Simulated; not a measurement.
## C2H6BNO, SMILES CC1OB1N: vertical energies of changing the electron count, step by step

Program: the DFT code, driven from Python.

Notebook, run cell by cell (the value of a cell's last expression is shown):

**Cell 1**
```python
import dft
```

**Cell 2**
```python
def single_point(molecule, charge=0, unpaired=0):
    calc = molecule.calculation().basis(gaussian="cc-pVDZ").correlation("MP2")
    if charge:
        calc = calc.charge(charge)
    if unpaired:
        calc = calc.spin("collinear", total=unpaired)
    report = calc.run(threads=1).report
    if report["published_state_doubts"]:
        print("  doubts:", report["published_state_doubts"])
    return report["free_energy_ev"]
```

**Cell 3**
```python
GEOMETRY = """
C    -1.30280   -0.33400    0.40620
C    -0.01210    0.08710    1.00690
O     0.85190   -0.94390    0.95850
B     1.28300    0.17580    0.01070
N     1.62690    0.58850   -1.39990
H    -1.86650    0.64580    0.04380
H    -1.21160   -0.98490   -0.46070
H    -1.94150   -0.76070    1.16060
H     0.04460    0.69230    1.99130
H     1.81060   -0.27680   -1.90050
H     0.78290    1.05380   -1.79640
"""

geometry = dft.Crystal.molecule()
for line in GEOMETRY.strip().splitlines():
    symbol, *xyz = line.split()
    geometry = geometry.atom(symbol, [float(v) for v in xyz])
```

**Cell 4**
```python
# total-energy differences at one geometry
parent = single_point(geometry, 0, 0)
cation = single_point(geometry, 1, 1)
print(f"E(N)   = {parent:.5f} eV")
print(f"E(N-1) = {cation:.5f} eV  (1 unpaired)")
print(f"vertical ionisation energy {cation - parent:.3f} eV")
```
Output:
```text
E(N)   = -6365.03299 eV
E(N-1) = -6356.43230 eV  (1 unpaired)
vertical ionisation energy 8.601 eV
```

At this unrelaxed geometry removing an electron costs 8.60 eV.

The settings weren't tested for convergence. The geometry is a force-field or estimated start, not a minimum of this method, and the basis set is short of its limit. All parts are taken at fixed geometry, without zero-point energy. At an unrelaxed start these energies can be a whole eV from those at the minimum, and a small affinity can change sign. It ran for 3.6 s on 1 thread of Intel(R) Xeon(R) 6975P-C (Granite Rapids), with other jobs on the host, peak memory 0.27 GiB.

(Lines on the test bed's own set-up are left out of the output.)
